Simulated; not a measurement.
# Si3WC2: one candidate of a structure search

Aim: relax a trial structure of Si3WC2 and see where it ends.

Method: DFT PBE, scalar-relativistic, plane waves, PAW.

### Step 1. Starting point

The structure is hexagonal, space group P6/mmm (No. 191). Conventional cell: a = 4.085 Å, b = 4.085 Å, c = 7.058 Å, α = 90.00°, β = 90.00°, γ = 120.00°. Si (site symmetry 6/mmm) has 2 C at 1.75 Å as nearest neighbours. Around Si (site symmetry -6m2) lie 6 Si at 2.36 Å. W (site symmetry 6/mmm) has 2 C at 1.78 Å as nearest neighbours. C (site symmetry 6mm) has 1 Si at 1.75 Å and 1 W at 1.78 Å as nearest neighbours.

Structure file:

```xyz
6
Lattice="4.0853 0.0000 0.0000 -2.0426 3.5380 0.0000 0.0000 0.0000 7.0576" Properties=species:S:1:pos:R:3 pbc="T T T"
Si    0.0000    0.0000    3.5288
Si    0.0000    2.3586    3.5288
Si    2.0426    1.1793    3.5288
W     0.0000    0.0000    0.0000
C     0.0000    0.0000    1.7791
C     0.0000    0.0000    5.2785
```

Recipe of the guess: random cell by space group and Wyckoff sites (P6/mmm, No. 191). Lengths come from tabulated atomic sizes and are only a guess.

### Step 2. The guess as it stands, on a coarse mesh

Contents of input.yaml:

```yaml
crystal:
  lattice:
    - [4.08529212, 0.0, 0.0]
    - [-2.04264606, 3.53796676, 0.0]
    - [0.0, 0.0, 7.05758246]
  atoms:
    - { symbol: Si, position: [0.0, 0.0, 0.5] }
    - { symbol: Si, position: [0.33333333, 0.66666667, 0.5] }
    - { symbol: Si, position: [0.66666667, 0.33333333, 0.5] }
    - { symbol: W, position: [0.0, 0.0, 0.0] }
    - { symbol: C, position: [0.0, 0.0, 0.25207849] }
    - { symbol: C, position: [0.0, 0.0, 0.74792151] }
basis:
  ecutwfc: 420
kpoints:
  mp_grid: { grid: [6, 6, 4] }
hamiltonian:
  xc: pbe
scf:
  occupations: { method: gaussian, width: 0.1 }
  lower_state_search: "off"
output:
  forces: true
  stress: true
  eigenvalues: true
```

Started as:

```bash
$ dft run input.yaml --threads 1 --pin off --max-ram 2560MiB --backend cpu --events-out ev --progress --plain --runs-dir out
```

The log of the run, cut to the lines that bear on the results:

```text
Warning: RAYON_NUM_THREADS=1 ignored (pool sized by the plan → 1); use --threads N
[...]
Pseudopotentials: kind: paw
Pseudopotential: Si, paw, valence charge 4, recommended cutoff 420 eV (normal), Si.paw
Pseudopotential: W, paw, valence charge 14, recommended cutoff 420 eV (normal), W.paw
Pseudopotential: C, paw, valence charge 4, recommended cutoff 420 eV (normal), C.paw
Functional definition: PBE
[...]
Crystal: 6 atoms, lattice volume = 102.008 Å³
Basis set: ecut = 420 eV, 1979 PW (Γ), exchange–correlation on 60×60×96 points (8 copies of the dense FFT grid, shifted against one another)
Bands: 23, of which v1, the nominal top of the filled ones, is band 17 counted from 1 (16 counted from 0)
Symmetry: 24 space group operations
Space group: P6/mmm (ITA 191), of the structure as read, at distance tolerance 4.7e-5 Å
k-points: 21 of 144
[...]
SCF iter   1: F=—  HF=-12780.270459 eV  |F-HF|=—  |Δ(HF+E_count)|=         —  Δρ=1.23e-2  dr2=3.01e-1  ethr=1.77e-3  ⟨swp⟩=6.5  Hψ=2670  notcnv=0
[...]
SCF iter   7: F=-12780.209332 eV  HF=-12780.209332 eV  |F-HF|=5.95e-9  |Δ(HF+E_count)|=   3.47e-7  Δρ=3.97e-6  dr2=3.45e-8  ethr=2.94e-10  ⟨swp⟩=8.8  Hψ=2569  notcnv=0
[...]
SCF converged after 7 iterations
Free energy (F): -12780.209332 eV
[...]
E sigma→0 (E₀):  -12780.196591 eV
Entropy (-TS):   -0.025482 eV (-4.247 meV/atom)
Fermi energy:    7.824539 eV
[...]
--- Forces (eV/Å), atoms counted from 1 ---
  atom   1  Si    -0.00000000     0.00000000     0.00000000
  atom   2  Si     0.00000000     0.00000000     0.00000000
  atom   3  Si     0.00000000    -0.00000000     0.00000000
  atom   4  W      0.00000000     0.00000000     0.00000000
  atom   5  C      0.00000000     0.00000000     4.40162830
  atom   6  C      0.00000000     0.00000000    -4.40162830
[...]
--- Stress (GPa, compression-positive) ---
        8.404441       0.000000       0.000000
        0.000000       8.404441       0.000000
        0.000000       0.000000      49.659617
  P = ⅓ Tr σ = 22.1562 GPa (221.562 kbar)
--- Band table (eV; the first three rows and the last of 21) ---
  k-point 0: bands = ["-66.1664", "-30.6261", "-30.5206", "-30.5206", "-7.3860", "-2.8440", "-2.0781", "2.5750", "3.0785", "3.0785", "3.9499", "3.9499", "4.8863", "4.8863", "5.1704", "6.0151", "6.9299", "7.2345", "7.8937", "7.8937", "9.4080", "9.4080", "10.8455"]
[...]
```

Wall time 8.3 s (1 thread of Intel Xeon at 2.50GHz (Skylake/Cascade Lake), shared host); peak memory 0.38 GiB.

From the probe: pressure 22.2 GPa, largest force 4.40 eV/Å, gap on this mesh none (metal). A cheap, loose relaxation comes first.

### Step 3. Rough relaxation on the coarse mesh

input.yaml, as its differences from that of step 2:

```diff
@@ -25 +25,6 @@
   eigenvalues: true
+relax:
+  adjacent_minimum: "off"
+  f_tol: 0.04
+  max_steps: 70
+  cell: { stress_tol: 0.4 }
```

Started as:

```bash
$ dft run input.yaml --threads 1 --pin off --max-ram 2560MiB --backend cpu --events-out ev --progress --plain --runs-dir out
```

The log of the run:

```text
Warning: RAYON_NUM_THREADS=1 ignored (pool sized by the plan → 1); use --threads N
Engine: dft, x86_64-unknown-linux-gnu
[... 5 set-up lines as earlier in the session ...]
  parameter kappa = 0.804
  parameter beta = 0.06672455060314922
  exchange = pbe_x(kappa = kappa, mu = beta*pi^2/3)
  correlation = pbe_c(beta = beta)
Crystal: 6 atoms, lattice volume = 102.008 Å³
Basis set: ecut = 420 eV, 1979 PW (Γ), exchange–correlation on 60×60×96 points (8 copies of the dense FFT grid, shifted against one another)
Bands: 23, of which v1, the nominal top of the filled ones, is band 17 counted from 1 (16 counted from 0)
[... 2 set-up lines as earlier in the session ...]
k-points: 21 of 144
Non-local potential: Si, projectors of the file, l = 0: 2, l = 1: 2, l = 2: 2
Non-local potential: W, projectors of the file, l = 0: 3, l = 1: 2, l = 2: 2, l = 3: 1
Non-local potential: C, projectors of the file, l = 0: 2, l = 1: 2, l = 2: 1
PAW form: soft (Blöchl's): semilocal exchange-correlation on the pseudo side does not see the compensation charge
PAW one-centre angular grid: Si, 110 points (default); XC on 64 Gauss nodes
PAW one-centre angular grid: W, 590 points (default); XC on 64 Gauss nodes
PAW one-centre angular grid: C, 110 points (default); XC on 64 Gauss nodes
Initial density: superposition of atomic densities (neutral atoms: chi_scale 0, normalization atom), corrected by the library's trained network
Initial wavefunctions: pseudopotential atomic-orbital guess
Functional: x = pbe(κ = 0.804, μ = 0.2195149727645171), c = pbe(β = 0.06672455060314922)
SCF iter   1: F=—  HF=-12780.270459 eV  |F-HF|=—  |Δ(HF+E_count)|=         —  Δρ=1.23e-2  dr2=3.01e-1  ethr=1.77e-3  ⟨swp⟩=6.5  Hψ=2670  notcnv=0
preconditioner: auto → Kerker (q_TF=auto, 2.272 Å⁻¹)  [metal: Δε(μ)=0.088 eV  Ē_g=6.973 eV  σ=0.100 eV  W_gap=0.43  n_scr=22 (ndim 8)  ℏωp=18.7 eV  f_vac=0.000  D(μ)=5.25/eV (n_scr^D=36)]
SCF iter   2: F=—  HF=-12780.229579 eV  |F-HF|=—  |Δ(HF+E_count)|=   4.09e-2  Δρ=6.44e-3  dr2=1.10e-1  ethr=8.84e-4  ⟨swp⟩=1.0  Hψ=651  notcnv=0
SCF iter   3: F=—  HF=-12780.209710 eV  |F-HF|=—  |Δ(HF+E_count)|=   1.99e-2  Δρ=1.47e-3  dr2=5.90e-3  ethr=3.24e-4  ⟨swp⟩=2.4  Hψ=701  notcnv=0
SCF iter   4: F=—  HF=-12780.209081 eV  |F-HF|=—  |Δ(HF+E_count)|=   6.29e-4  Δρ=5.22e-4  dr2=6.03e-4  ethr=1.73e-5  ⟨swp⟩=2.7  Hψ=699  notcnv=0
SCF iter   5: F=—  HF=-12780.209132 eV  |F-HF|=—  |Δ(HF+E_count)|=   5.13e-5  Δρ=9.91e-5  dr2=1.65e-5  ethr=1.77e-6  ⟨swp⟩=2.0  Hψ=613  notcnv=0
SCF iter   6: F=—  HF=-12780.209332 eV  |F-HF|=—  |Δ(HF+E_count)|=   2.00e-4  Δρ=1.51e-5  dr2=3.06e-7  ethr=4.85e-8  ⟨swp⟩=2.2  Hψ=746  notcnv=0  defer=5
SCF iter   7: F=-12780.209332 eV  HF=-12780.209332 eV  |F-HF|=5.72e-9  |Δ(HF+E_count)|=   3.47e-7  Δρ=3.96e-6  dr2=3.42e-8  ethr=2.94e-10  ⟨swp⟩=8.8  Hψ=2569  notcnv=0
SCF 1 converged in 7 iterations: F = -12780.209332 eV  dr2 = 3.42e-8
relax step   1: F+E_penalty+E_count = -12780.20933221 eV  Δ(F+E_penalty+E_count) = +0.000e0 eV  max|allowed force component| = 4.402e0 eV/Å  Δτ_max = 0.0000 Å  P = +22.156 GPa  Ω = 102.008 Å³  (7 SCF iters, dr2 threshold 1.00e-7 eV, accepted)
Crystal: 6 atoms, lattice volume = 110.823 Å³
Basis set: ecut = 420 eV, 2131 PW (Γ), exchange–correlation on 60×60×96 points (8 copies of the dense FFT grid, shifted against one another)
Initial density: handed on by an earlier stage of this run
Initial wavefunctions: those handed on with the density
SCF iter   1: F=—  HF=-12781.685600 eV  |F-HF|=—  |Δ(HF+E_count)|=         —  Δρ=2.89e-2  dr2=2.61e0  ethr=3.10e-3  ⟨swp⟩=6.6  Hψ=2231  notcnv=0
preconditioner: auto → Kerker (q_TF=auto, 2.241 Å⁻¹)  [metal: Δε(μ)=0.013 eV  Ē_g=6.417 eV  σ=0.100 eV  W_gap=0.07  n_scr=22 (ndim 8)  ℏωp=18.0 eV  f_vac=0.000  D(μ)=9.02/eV (n_scr^D=110)]
SCF iter   2: F=—  HF=-12781.477723 eV  |F-HF|=—  |Δ(HF+E_count)|=   2.08e-1  Δρ=9.34e-3  dr2=2.36e-1  ethr=3.10e-3  ⟨swp⟩=1.0  Hψ=652  notcnv=0
SCF iter   3: F=—  HF=-12781.445948 eV  |F-HF|=—  |Δ(HF+E_count)|=   3.18e-2  Δρ=2.47e-3  dr2=1.46e-2  ethr=6.93e-4  ⟨swp⟩=1.6  Hψ=495  notcnv=0  defer=9
SCF iter   4: F=—  HF=-12781.443813 eV  |F-HF|=—  |Δ(HF+E_count)|=   2.14e-3  Δρ=7.35e-4  dr2=1.10e-3  ethr=4.31e-5  ⟨swp⟩=2.0  Hψ=598  notcnv=0  defer=9
SCF iter   5: F=—  HF=-12781.443974 eV  |F-HF|=—  |Δ(HF+E_count)|=   1.61e-4  Δρ=1.93e-4  dr2=5.72e-5  ethr=3.25e-6  ⟨swp⟩=2.0  Hψ=662  notcnv=0  defer=9
SCF iter   6: F=—  HF=-12781.444063 eV  |F-HF|=—  |Δ(HF+E_count)|=   8.91e-5  Δρ=8.23e-5  dr2=1.28e-5  ethr=1.68e-7  ⟨swp⟩=2.0  Hψ=762  notcnv=0  defer=10
SCF iter   7: F=-12781.444065 eV  HF=-12781.444065 eV  |F-HF|=1.61e-7  |Δ(HF+E_count)|=   1.86e-6  Δρ=1.17e-5  dr2=1.85e-7  ethr=1.76e-9  ⟨swp⟩=6.8  Hψ=2547  notcnv=0
the search or the solves at the SCF's close seem to have found levels that the self-consistency loop had missed (the run counts 1). By its estimate they hold under 1e-12 electrons; where the run keeps them, the occupations were computed again with them
SCF 2 converged in 7 iterations: F = -12781.444065 eV  dr2 = 1.85e-7
relax step   2: F+E_penalty+E_count = -12781.44406498 eV  Δ(F+E_penalty+E_count) = -1.235e0 eV  max|allowed force component| = 3.378e-1 eV/Å  Δτ_max = 0.0483 Å  P = +5.711 GPa  Ω = 110.823 Å³  energy of the carried Pulay correction = -6.265e-3 eV  (7 SCF iters, dr2 threshold 6.00e-7 eV, accepted)
Crystal: 6 atoms, lattice volume = 115.707 Å³
Basis set: ecut = 420 eV, 2275 PW (Γ), exchange–correlation on 60×60×96 points (8 copies of the dense FFT grid, shifted against one another)
iter 1 solved again at ethr=2.13e-3 eV; its pass at ethr=3.10e-3 eV (dr2=7.24e-1 eV) is discarded
SCF iter   1: F=—  HF=-12781.590978 eV  |F-HF|=—  |Δ(HF+E_count)|=         —  Δρ=1.21e-2  dr2=7.37e-1  ethr=2.13e-3  ⟨swp⟩=1.0  Hψ=2864  notcnv=0
preconditioner: auto → Kerker (q_TF=auto, 2.225 Å⁻¹)  [metal: Δε(μ)=0.058 eV  Ē_g=6.305 eV  σ=0.100 eV  W_gap=0.31  n_scr=22 (ndim 8)  ℏωp=17.6 eV  f_vac=0.000  D(μ)=8.00/eV (n_scr^D=98)]
SCF iter   2: F=—  HF=-12781.550469 eV  |F-HF|=—  |Δ(HF+E_count)|=   4.05e-2  Δρ=3.74e-3  dr2=7.54e-2  ethr=2.13e-3  ⟨swp⟩=1.0  Hψ=483  notcnv=0
SCF iter   3: F=—  HF=-12781.544208 eV  |F-HF|=—  |Δ(HF+E_count)|=   6.26e-3  Δρ=1.06e-3  dr2=4.44e-3  ethr=2.22e-4  ⟨swp⟩=1.0  Hψ=499  notcnv=0
SCF iter   4: F=—  HF=-12781.543705 eV  |F-HF|=—  |Δ(HF+E_count)|=   5.03e-4  Δρ=3.26e-4  dr2=2.42e-4  ethr=1.31e-5  ⟨swp⟩=2.0  Hψ=707  notcnv=0
SCF iter   5: F=—  HF=-12781.543780 eV  |F-HF|=—  |Δ(HF+E_count)|=   7.46e-5  Δρ=1.05e-4  dr2=2.02e-5  ethr=7.11e-7  ⟨swp⟩=2.1  Hψ=680  notcnv=0
SCF iter   6: F=—  HF=-12781.543783 eV  |F-HF|=—  |Δ(HF+E_count)|=   3.63e-6  Δρ=3.45e-5  dr2=2.47e-6  ethr=5.95e-8  ⟨swp⟩=2.0  Hψ=725  notcnv=0
SCF iter   7: F=-12781.543785 eV  HF=-12781.543785 eV  |F-HF|=5.15e-8  |Δ(HF+E_count)|=   1.29e-6  Δρ=7.08e-6  dr2=7.17e-8  ethr=1.76e-9  ⟨swp⟩=7.3  Hψ=2211  notcnv=0
SCF 3 converged in 7 iterations: F = -12781.543785 eV  dr2 = 7.17e-8
relax step   3: F+E_penalty+E_count = -12781.54378458 eV  Δ(F+E_penalty+E_count) = -9.972e-2 eV  max|allowed force component| = 2.419e-2 eV/Å  Δτ_max = 0.0054 Å  P = +1.477 GPa  Ω = 115.707 Å³  energy of the carried Pulay correction = -9.520e-3 eV  (7 SCF iters, dr2 threshold 6.00e-7 eV, accepted)
Crystal: 6 atoms, lattice volume = 117.959 Å³
Basis set: ecut = 420 eV, 2311 PW (Γ), exchange–correlation on 60×60×96 points (8 copies of the dense FFT grid, shifted against one another)
iter 1 solved again at ethr=3.85e-4 eV; its pass at ethr=3.10e-3 eV (dr2=1.31e-1 eV) is discarded
SCF iter   1: F=—  HF=-12781.560861 eV  |F-HF|=—  |Δ(HF+E_count)|=         —  Δρ=4.80e-3  dr2=1.32e-1  ethr=3.85e-4  ⟨swp⟩=1.0  Hψ=2517  notcnv=0
preconditioner: auto → Kerker (q_TF=auto, 2.217 Å⁻¹)  [metal: Δε(μ)=0.008 eV  Ē_g=6.250 eV  σ=0.100 eV  W_gap=0.04  n_scr=22 (ndim 8)  ℏωp=17.4 eV  f_vac=0.000  D(μ)=7.77/eV (n_scr^D=86)]
SCF iter   2: F=—  HF=-12781.554161 eV  |F-HF|=—  |Δ(HF+E_count)|=   6.70e-3  Δρ=1.54e-3  dr2=1.47e-2  ethr=3.85e-4  ⟨swp⟩=1.0  Hψ=483  notcnv=0
SCF iter   3: F=—  HF=-12781.552985 eV  |F-HF|=—  |Δ(HF+E_count)|=   1.18e-3  Δρ=4.44e-4  dr2=1.07e-3  ethr=4.32e-5  ⟨swp⟩=1.0  Hψ=483  notcnv=0
SCF iter   4: F=—  HF=-12781.552873 eV  |F-HF|=—  |Δ(HF+E_count)|=   1.12e-4  Δρ=1.36e-4  dr2=4.43e-5  ethr=3.16e-6  ⟨swp⟩=1.6  Hψ=585  notcnv=0
SCF iter   5: F=—  HF=-12781.552908 eV  |F-HF|=—  |Δ(HF+E_count)|=   3.51e-5  Δρ=3.47e-5  dr2=2.87e-6  ethr=1.30e-7  ⟨swp⟩=2.2  Hψ=693  notcnv=0
SCF iter   6: F=-12781.552909 eV  HF=-12781.552909 eV  |F-HF|=3.51e-8  |Δ(HF+E_count)|=   1.50e-6  Δρ=9.54e-6  dr2=2.17e-7  ethr=1.76e-9  ⟨swp⟩=6.8  Hψ=2296  notcnv=0
SCF 4 converged in 6 iterations: F = -12781.552909 eV  dr2 = 2.17e-7
relax step   4: F+E_penalty+E_count = -12781.55290943 eV  Δ(F+E_penalty+E_count) = -9.125e-3 eV  max|allowed force component| = 1.993e-2 eV/Å  Δτ_max = 0.0004 Å  P = +0.095 GPa  Ω = 117.959 Å³  energy of the carried Pulay correction = -1.097e-2 eV  (6 SCF iters, dr2 threshold 6.00e-7 eV, accepted)
Basis set: ecut = 420 eV, 2311 PW (Γ), exchange–correlation on 60×60×108 points (8 copies of the dense FFT grid, shifted against one another)
Initial wavefunctions: pseudopotential atomic-orbital guess (no wavefunctions were taken with the density)
iter 1 solved again at ethr=5.33e-6 eV; its pass at ethr=3.10e-3 eV (dr2=1.81e-3 eV) is discarded
SCF iter   1: F=—  HF=-12781.573388 eV  |F-HF|=—  |Δ(HF+E_count)|=         —  Δρ=5.27e-4  dr2=1.16e-4  ethr=5.33e-6  ⟨swp⟩=2.3  Hψ=3549  notcnv=0
preconditioner: auto → Kerker (q_TF=auto, 2.217 Å⁻¹)  [metal: Δε(μ)=0.028 eV  Ē_g=6.281 eV  σ=0.100 eV  W_gap=0.15  n_scr=22 (ndim 8)  ℏωp=17.4 eV  f_vac=0.000  D(μ)=7.45/eV (n_scr^D=68)]
SCF iter   2: F=—  HF=-12781.573729 eV  |F-HF|=—  |Δ(HF+E_count)|=   3.41e-4  Δρ=2.67e-4  dr2=1.70e-5  ethr=3.41e-7  ⟨swp⟩=2.3  Hψ=686  notcnv=0
SCF iter   3: F=—  HF=-12781.573849 eV  |F-HF|=—  |Δ(HF+E_count)|=   1.20e-4  Δρ=3.89e-5  dr2=4.67e-7  ethr=5.00e-8  ⟨swp⟩=2.0  Hψ=732  notcnv=0
SCF iter   4: F=—  HF=-12781.573847 eV  |F-HF|=—  |Δ(HF+E_count)|=   1.95e-6  Δρ=4.99e-6  dr2=5.24e-8  ethr=1.37e-9  ⟨swp⟩=2.0  Hψ=736  notcnv=0
iter 5 did not close the SCF: its close was put off for the readings that it lacked (scf_convergence_deferred on its scf_iter line)
SCF iter   5: F=-12781.573847 eV  HF=-12781.573847 eV  |F-HF|=2.93e-10  |Δ(HF+E_count)|=  2.91e-10  Δρ=1.00e-6  dr2=2.38e-9  ethr=1.54e-10  ⟨swp⟩=1.0  Hψ=483  notcnv=0
SCF iter   6: F=-12781.573847 eV  HF=-12781.573847 eV  |F-HF|=2.18e-11  |Δ(HF+E_count)|=  8.44e-10  Δρ=3.36e-7  dr2=2.58e-10  ethr=6.99e-12  ⟨swp⟩=3.0  Hψ=1725  notcnv=0
SCF 5 converged in 6 iterations: F = -12781.573847 eV  dr2 = 2.58e-10
relax step   5: F+E_penalty+E_count = -12781.57384703 eV  Δ(F+E_penalty+E_count) = -2.094e-2 eV  max|allowed force component| = 1.746e-2 eV/Å  Δτ_max = 0.0000 Å  P = +0.312 GPa  Ω = 117.959 Å³  stress off target by 3.39e-1 GPa  SCF on the basis re-selected at this cell (its energy is not comparable with the rows above)  (6 SCF iters)
basis re-selected at this cell: Δ(F+E_penalty+E_count) = -2.094e-2 eV, ΔP = +0.217 GPa vs the last step (what re-selecting the basis moved, of the pressure what is left beyond the Pulay correction that the steps carried, after the strain that the cell walked since its last selection, with what the two solves' SCF thresholds leave and, on support functions, any second-order correction that the steps lacked; it is no measure of the basis error at this ecutwfc). The dense FFT grid was sized anew with the basis: this SCF ran on 30×30×54 points, the steps before it on 30×30×48, so part of this shift can come from that change (see relax.cell in the input reference). This SCF's stress stands 3.39e-1 GPa from its target on what of the cell is left free (relax.cell.stress_tol is 4.00e-1 GPa) and its largest allowed force component is 1.75e-2 eV/Å (relax.f_tol is 4.00e-2 eV/Å): within both
SCF converged after 6 iterations
Free energy (F): -12781.573847 eV
Harris-Foulkes:  -12781.573847 eV  (|F-HF|=2.18e-11)
Internal energy: -12781.536561 eV  (E = F + TS)
E sigma→0 (E₀):  -12781.555204 eV
Entropy (-TS):   -0.037286 eV (-6.214 meV/atom)
Fermi energy:    6.135442 eV
--- Per-component energies (eV) ---
  E_band       = -298.483551
  E_kinetic    = 735.075618
  E_local      = -1863.038437  (includes V_loc(G=0)·N_el)
  E_nonlocal   = 135.710917
  E_hartree    = 662.384275
  E_xc         = -521.538655
  E_vxc        = -488.319722  (∫ρ·V_xc dr)
  E_paw        = -10296.717782  (= ΣΔE_a)
  E_vpaw       = -142.680819  (= ΣTr[D̂ρ^β])
  E_aug_tail   = -0.000013  (compensation charges beyond the density's cutoff)
  E_ewald      = -1633.412483
  E_smearing   = -0.037286  (= −TS)
  E_closure    = -0.000000  (closes the sum)
  Σ components = -12781.573847   (vs F -12781.573847, Δ=0.00e0)
--- Forces (eV/Å), atoms counted from 1 ---
  atom   1  Si    -0.00000000     0.00000000     0.00000000
  atom   2  Si     0.00000000     0.00000000     0.00000000
  atom   3  Si     0.00000000    -0.00000000     0.00000000
  atom   4  W      0.00000000    -0.00000000     0.00000000
  atom   5  C      0.00000000    -0.00000000     0.01745581
  atom   6  C      0.00000000    -0.00000000    -0.01745581
  max |Σ_I F_I| component: 4.16e-17 eV/Å
--- Stress (GPa, compression-positive) ---
        0.338704       0.000000       0.000000
        0.000000       0.338704       0.000000
        0.000000       0.000000       0.257576
  P = ⅓ Tr σ = 0.3117 GPa (3.117 kbar)
--- Band table (eV; the first three rows and the last of 21) ---
  k-point 0: bands = ["-68.1093", "-32.4448", "-32.4448", "-32.1163", "-8.0376", "-4.0810", "-3.0144", "1.0920", "1.9496", "1.9496", "2.7382", "2.7382", "3.8024", "4.0204", "4.0815", "4.0815", "4.5689", "5.5365", "6.1721", "6.1721", "7.8425", "7.8425", "8.6820"]
  k-point 1: bands = ["-68.1093", "-32.4448", "-32.4448", "-32.1163", "-8.0083", "-4.5064", "-2.3743", "0.9502", "1.8834", "1.8834", "2.7394", "2.7394", "3.3198", "4.0477", "4.4467", "4.4467", "4.5696", "5.5920", "6.1654", "6.1654", "6.7357", "6.7357", "9.3570"]
  k-point 2: bands = ["-68.1093", "-32.4448", "-32.4448", "-32.1163", "-7.9775", "-4.7758", "-1.8216", "0.7184", "1.8252", "1.8252", "2.7405", "2.7405", "3.0145", "3.9214", "4.5702", "5.2012", "5.2012", "5.6317", "5.6317", "5.7274", "6.1588", "6.1588", "9.9530"]
  k-point 20: bands = ["-68.1092", "-32.4494", "-32.4494", "-32.1155", "-6.0552", "-4.4271", "-3.6318", "-3.6318", "0.4434", "1.0474", "3.3732", "3.3732", "4.0085", "4.0085", "4.9623", "6.2761", "6.2761", "6.4359", "6.4359", "7.0205", "8.4814", "8.4814", "9.8607"]
--- Relaxed structure (4 steps of the walk, 4 accepted, 1 SCFs on fresh bases) ---
  F+E_penalty+E_count = -12781.57384703 eV   max|allowed force component| = 1.746e-2 eV/Å   (the final SCF, on the basis selected at the relaxed cell)
  cell:  # Å, volume = 117.9594 Å³
    - [4.259180005243627, 0.0, 0.0]
    - [-2.1295900026218133, 3.688558083831719, 0.0]
    - [0.0, 0.0, 7.5084408862205985]
  atoms:
    - { symbol: Si, position: [-1.0803607979238973e-35, 1.057633055685426e-50, 0.49999999999999994] }
    - { symbol: Si, position: [0.33333333333333326, 0.6666666666666665, 0.49999999999999994] }
    - { symbol: Si, position: [0.6666666666666666, 0.33333333333333326, 0.49999999999999994] }
    - { symbol: W, position: [1.2171561138830492e-34, 1.3609016672798876e-35, -1.6386380518717613e-19] }
    - { symbol: C, position: [-1.7117043225673001e-34, -1.3609016672798864e-34, 0.259746416801697] }
    - { symbol: C, position: [2.7755272593691137e-35, 7.711776114586023e-35, 0.7402535831983029] }
```

It took 44 s on 1 thread of Intel Xeon at 2.50GHz (Skylake/Cascade Lake), shared host; peak memory 0.42 GiB.

Relaxation path:

```
step  E - E(step 1) (eV/cell)  largest force component (eV/Å)  pressure (GPa)  volume (Å³)
   1                   0.0000                          4.4016           22.16       102.01
   2                  -1.2347                          0.3378            5.71       110.82
   3                  -1.3345                          0.0242            1.48       115.71
   4                  -1.3436                          0.0199            0.09       117.96
   5                  -1.3645                          0.0175            0.31       117.96
```

Step 1 is the start. Step 5 repeats the geometry before it on a plane-wave basis chosen anew for that cell, so its energy need not be comparable with the rows above.

|  | before | after | change |
| --- | --- | --- | --- |
| a (Å) | 4.085 | 4.259 | +4.3 % |
| b (Å) | 4.085 | 4.259 | +4.3 % |
| c (Å) | 7.058 | 7.508 | +6.4 % |
| volume (Å³/atom) | 17.00 | 19.66 | +15.6 % |
| shortest distance (Å) | 1.750 | 1.804 | +3.1 % |
| space group (0.01 Å) | P6/mmm | P6/mmm | same |

The run keeps the 24 symmetry operations of the start, so it could not have lowered the symmetry.

(Continued in part 2 of 2.)
